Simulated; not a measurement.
# W2N3: the cost of one run

Computed with an electronic-structure code (DFT PBE, scalar-relativistic, plane waves, PAW, unless a step's input says otherwise).

4 further runs of the same task are left out: 4 set aside as unsound or not needed.

## Step 1: The starting structure

Symmetry: P-3m1, No. 164, trigonal system. The conventional cell has a = 3.426 Å, b = 3.426 Å, c = 5.330 Å, α = 90.00°, β = 90.00°, γ = 120.00°. W (site symmetry 3m) has 7 N at 2.06 to 2.37 Å as nearest neighbours. N (site symmetry -3m) has 6 W at 2.37 Å as nearest neighbours. N (site symmetry 3m) is surrounded by 4 W at 2.06 to 2.13 Å.

Coordinates:

```xyz
5
Lattice="3.4257 0.0000 0.0000 -1.7129 2.9668 0.0000 0.0000 0.0000 5.3299" Properties=species:S:1:pos:R:3 pbc="T T T"
W     0.0000    1.9779    1.3058
W     1.7129    0.9889    4.0241
N     0.0000    0.0000    0.0000
N     0.0000    1.9779    3.4378
N     1.7129    0.9889    1.8921
```

(A quick probe on a coarse mesh, which set the mesh and smearing, is not shown.)

## Step 3: A loose first relaxation

The input, input.yaml:

```yaml
crystal:
  lattice:
    - [3.4257420902, 0.0, 0.0]
    - [-1.7128710451, 2.9667796769, 0.0]
    - [0.0, 0.0, 5.3298982266]
  atoms:
    - { symbol: W, position: [0.3333333333, 0.6666666667, 0.245] }
    - { symbol: W, position: [0.6666666667, 0.3333333333, 0.755] }
    - { symbol: "N", position: [0.0, 0.0, 0.0] }
    - { symbol: "N", position: [0.3333333333, 0.6666666667, 0.645] }
    - { symbol: "N", position: [0.6666666667, 0.3333333333, 0.355] }
basis:
  ecutwfc: 420
kpoints:
  mp_grid: { grid: [6, 6, 4] }
hamiltonian:
  xc: pbe
scf:
  occupations: { method: gaussian, width: 0.1 }
  lower_state_search: "off"
output:
  forces: true
  stress: true
  eigenvalues: true
relax:
  adjacent_minimum: "off"
  f_tol: 0.04
  max_steps: 70
  cell: { stress_tol: 0.4 }
```

Run with:

```bash
dft run input.yaml --threads 1 --pin off --max-ram 2560MiB --backend cpu --events-out ev --progress --plain --runs-dir out
```

What time and memory should one allow on 1 thread of Intel Xeon Platinum 8259CL at 2.50GHz (Skylake/Cascade Lake), shared host?

About 40 s, with a peak of 0.41 GiB.
